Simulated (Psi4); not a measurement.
# SnHSCl (SMILES [SH][Sn][Cl]): BHLYP/def2-SVP (core potential)

What is the energy change on altering one bond length of SnHSCl at BHLYP/def2-SVP (core potential)? 

The results are computed with Psi4 1.11.

**1. Starting point**

The species is SnHSCl (4 atoms), meant as a singlet with charge 0. SMILES: `[SH][Sn][Cl]`. The coordinates come from a PBE0-D4/def2-TZVP relaxation.

Bond lengths: S1–Sn2 2.427 Å, Sn2–Cl3 2.379 Å, S1–H4 1.344 Å. Angles: S1–Sn2–Cl3 96.5°, Sn2–S1–H4 93.1°.

**2. Energy and forces at BHLYP/def2-SVP (core potential)**

Input file calc.dat:

```
memory 1600 MB

molecule geom {
  0 1
  S      0.35092214     2.81285734    -0.77422079
  Sn    -2.63749075    -0.66461668    -0.64590839
  Cl     0.16780768    -3.68553286     1.14857554
  H      2.22364073     1.42353069     0.23319220
  units au
  symmetry c1
}

set globals {
  reference rks
  puream true
  e_convergence 1e-09
  d_convergence 1e-08
  scf_type pk
  dft_radial_points 99
  dft_spherical_points 590
}

e, wfn = gradient("bhhlyp/def2-SVP", return_wfn=True)
oeprop(wfn, "QUADRUPOLE", "MULLIKEN_CHARGES", "DIPOLE", title="BHHLYP")
```

Started as:

```sh
$ psi4 calc.dat calc.out -n 1
```

calc.out:

```text
[...]
    !!!  WARNING: ECP capability is in beta. Please check occupations closely.  !!!
[...]
  Running in c1 symmetry.
[...]
  Nuclear repulsion =  213.489034279884720
[...]
  Multiplicity = 1
[...]
  Nalpha       = 28
  Nbeta        = 28
[...]
    Number of basis functions: 67
[...]
   @RKS iter   1: -1072.96475007150684   -1.49027e+00   5.29962e-03 DIIS/ADIIS
[...]
   @RKS iter  12: -1073.03822431654976   -4.54747e-13   1.72201e-09 DIIS
[...]
    Orbital Energies [Eh]
    ---------------------
    Doubly Occupied:
       1A   -102.737379     2A    -90.021712     3A     -9.851279
       4A     -8.327321     5A     -7.506541     6A     -7.503185
       7A     -7.502457     8A     -6.189048     9A     -6.186503
      10A     -6.184183    11A     -5.431128    12A     -3.717231
      13A     -3.713129    14A     -3.709309    15A     -1.180950
      16A     -1.178178    17A     -1.175992    18A     -1.174573
      19A     -1.170585    20A     -0.893747    21A     -0.812459
      22A     -0.534270    23A     -0.460481    24A     -0.386172
      25A     -0.373218    26A     -0.361455    27A     -0.316874
      28A     -0.301491
[...]
  @RKS Final Energy: -1073.03822431654976
   => Energetics <=
    Nuclear Repulsion Energy =            213.4890342798847200
    One-Electron Energy =               -1988.6681293615777122
    Two-Electron Energy =                 739.4624684579537188
    DFT Exchange-Correlation Energy =     -37.3215976928104851
    Empirical Dispersion Energy =           0.0000000000000000
    VV10 Nonlocal Energy =                  0.0000000000000000
    Total Energy =                      -1073.0382243165497584
[...]
  -Total Gradient:
     Atom            X                  Y                   Z
    ------   -----------------  -----------------  -----------------
       1       -0.004160150853    -0.001911033006    -0.000717241656
       2        0.008239155787    -0.000496355422     0.002720314530
       3       -0.004088649548     0.003958367696    -0.002481411647
       4        0.000013382061    -0.001531875427     0.000473683140
[...]
 Multipole Moments:
 ------------------------------------------------------------------------------------
     Multipole            Electronic (a.u.)      Nuclear  (a.u.)        Total (a.u.)
 ------------------------------------------------------------------------------------
 L = 1.  Multiply by 2.5417464519 to convert [e a0] to [Debye]
 Dipole X            :        -41.9094110           41.1784220           -0.7309889
 Dipole Y            :         -3.9847656            4.0920541            0.1072885
 Dipole Z            :        -11.8449078           11.5845445           -0.2603633
 Magnitude           :                                                    0.7833548
 L = 2.  Multiply by 1.3450342976 to convert [e a0^2] to [Debye ang]
 Quadrupole XX       :       -187.4315057          150.7046730          -36.7268327
 Quadrupole XY       :        -23.9262912           23.9456255            0.0193343
[...]
  Mulliken Charges: (a.u.)
   Center  Symbol    Alpha    Beta     Spin     Total
       1     S     8.15329  8.15329  0.00000 -0.30659
       2    SN    10.70278 10.70278  0.00000  0.59443
       3    CL     8.68802  8.68802  0.00000 -0.37605
       4     H     0.45590  0.45590  0.00000  0.08821
   Total alpha = 28.00000, Total beta = 28.00000, Total charge =  0.00000
    Psi4 run time: 0:00:15.05
```

Run time: 18 s. Hardware: 1 thread of Intel Xeon at 2.50GHz (Skylake/Cascade Lake), shared host; peak memory 0.59 GiB.

**3. The distorted shape: a single-point energy at BHLYP/def2-SVP (core potential)**

Input file clhssn.xyz:

```xyz
4
ClHSSn
S      0.422915     1.764536    -0.419885
Sn    -1.395700    -0.351700    -0.341800
Cl     0.088800    -1.950300     0.607800
H      1.413915     1.029336     0.113215
```

Input file run.py:

```python
import psi4

psi4.set_memory('1600 MB')
psi4.set_num_threads(1)
psi4.core.set_output_file('run.log', False)

with open('clhssn.xyz') as f:
    atoms = ''.join(f.readlines()[2:])
mol = psi4.geometry('0 1\n' + atoms + 'symmetry c1')

psi4.set_options({
    'basis': 'def2-SVP',
    'puream': True,
    'e_convergence': 1e-09,
    'd_convergence': 1e-08,
    'scf_type': 'pk',
    'dft_radial_points': 99,
    'dft_spherical_points': 590,
})

energy_value, wavefunction = psi4.energy("bhhlyp", return_wfn=True)
psi4.oeprop(wavefunction, "LOWDIN_CHARGES", "MAYER_INDICES", "MULLIKEN_CHARGES")
print(f'bhhlyp energy: {energy_value:.10f} Eh')
```

Started as:

```sh
$ python run.py
```

run.log, shortened:

```text
[...]
    !!!  WARNING: ECP capability is in beta. Please check occupations closely.  !!!
[...]
  Running in c1 symmetry.
[...]
  Nuclear repulsion =  199.821992896457544
[...]
  Multiplicity = 1
[...]
  Nalpha       = 28
  Nbeta        = 28
[...]
    Number of basis functions: 67
[...]
   @RKS iter   1: -1072.93385466694463   -1.56131e+00   5.42203e-03 DIIS/ADIIS
[...]
   @RKS iter  12: -1073.02225906779540   -6.36646e-12   5.73531e-09 DIIS
[...]
  @RKS Final Energy: -1073.02225906779540
   => Energetics <=
    Nuclear Repulsion Energy =            199.8219928964575445
    One-Electron Energy =               -1961.2886135410144561
    Two-Electron Energy =                 725.7360851504625998
    DFT Exchange-Correlation Energy =     -37.2917235737008639
    Empirical Dispersion Energy =           0.0000000000000000
    VV10 Nonlocal Energy =                  0.0000000000000000
    Total Energy =                      -1073.0222590677954031
[...]
 Multipole Moments:
 ------------------------------------------------------------------------------------
     Multipole            Electronic (a.u.)      Nuclear  (a.u.)        Total (a.u.)
 ------------------------------------------------------------------------------------
 L = 1.  Multiply by 2.5417464519 to convert [e a0] to [Debye]
 Dipole X            :        -45.5887144           44.3918136           -1.1969008
 Dipole Y            :         -8.2751833            7.8313274           -0.4438559
 Dipole Z            :        -11.6842063           11.4465751           -0.2376312
 Magnitude           :                                                    1.2984792
[...]
  Mulliken Charges: (a.u.)
   Center  Symbol    Alpha    Beta     Spin     Total
       1     S     8.18473  8.18473  0.00000 -0.36945
       2    SN    10.67002 10.67002  0.00000  0.65996
       3    CL     8.67811  8.67811  0.00000 -0.35622
       4     H     0.46714  0.46714  0.00000  0.06571
   Total alpha = 28.00000, Total beta = 28.00000, Total charge =  0.00000
  Lowdin Charges: (a.u.)
   Center  Symbol    Alpha    Beta     Spin     Total
       1     S     8.08390  8.08390  0.00000 -0.16781
       2    SN    10.82002 10.82002  0.00000  0.35996
[...]
```

On the terminal:

```text
bhhlyp energy: -1073.0222590678 Eh
```

Run time: 14 s. Hardware: 1 thread of Intel Xeon at 2.50GHz (Skylake/Cascade Lake), shared host; peak memory 0.58 GiB.

**4. Outcome**

At BHLYP/def2-SVP (core potential):

```
                                                          quantity           value
                                         first shape: total energy  -1073.03822 Eh
                                        first shape: dipole moment          1.99 D
                                          first shape: HOMO energy        -8.20 eV
                                          first shape: LUMO energy        -1.94 eV
                                        first shape: HOMO–LUMO gap         6.26 eV
                             first shape: largest force on an atom      0.447 eV/Å
                                     distorted shape: total energy  -1073.02226 Eh
                                    distorted shape: dipole moment          3.30 D
                                      distorted shape: HOMO energy        -7.73 eV
                                      distorted shape: LUMO energy        -2.42 eV
                                    distorted shape: HOMO–LUMO gap         5.31 eV
energy change with the S1–Sn2 bond stretched from 2.427 to 2.791 Å        0.434 eV
```

In words: With the S1–Sn2 bond stretched from 2.427 to 2.791 Å the energy rises by 0.43 eV (41.9 kJ/mol). The first shape isn't relaxed at this level, so the change isn't measured from a minimum. The largest force (first shape) is 0.45 eV/Å: the shape isn't a stationary point for this species at this level. Mulliken charges (first shape) run from -0.38 on Cl3 to +0.59 on Sn2.
